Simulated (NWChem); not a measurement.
```csv
,SMILES,formula,geometry optimised at
A,Cl[Si]1(Cl)OCO1,CH2Cl2O2Si,PBE0/def2-SVP
B,C=C(C)F,C3H5F,PBE-D3(BJ)/def2-SVP
C,[CH3][Ga]([CH3])[NH2],C2H8GaN,PBE0/def2-SVP
D,[Cl][Rb],RbCl,PBE0/def2-SVP
```

**Question.** Rank by lowest singlet excitation energy, lowest first, as NWChem gives it at PBE/def2-SVP, full TDDFT; def2 core potentials past Kr. Flexible species stand in one conformer each, which need not be the lowest.

**Answer.** D (2.54 eV), C (5.72 eV), A (6.32 eV), B (7.14 eV)
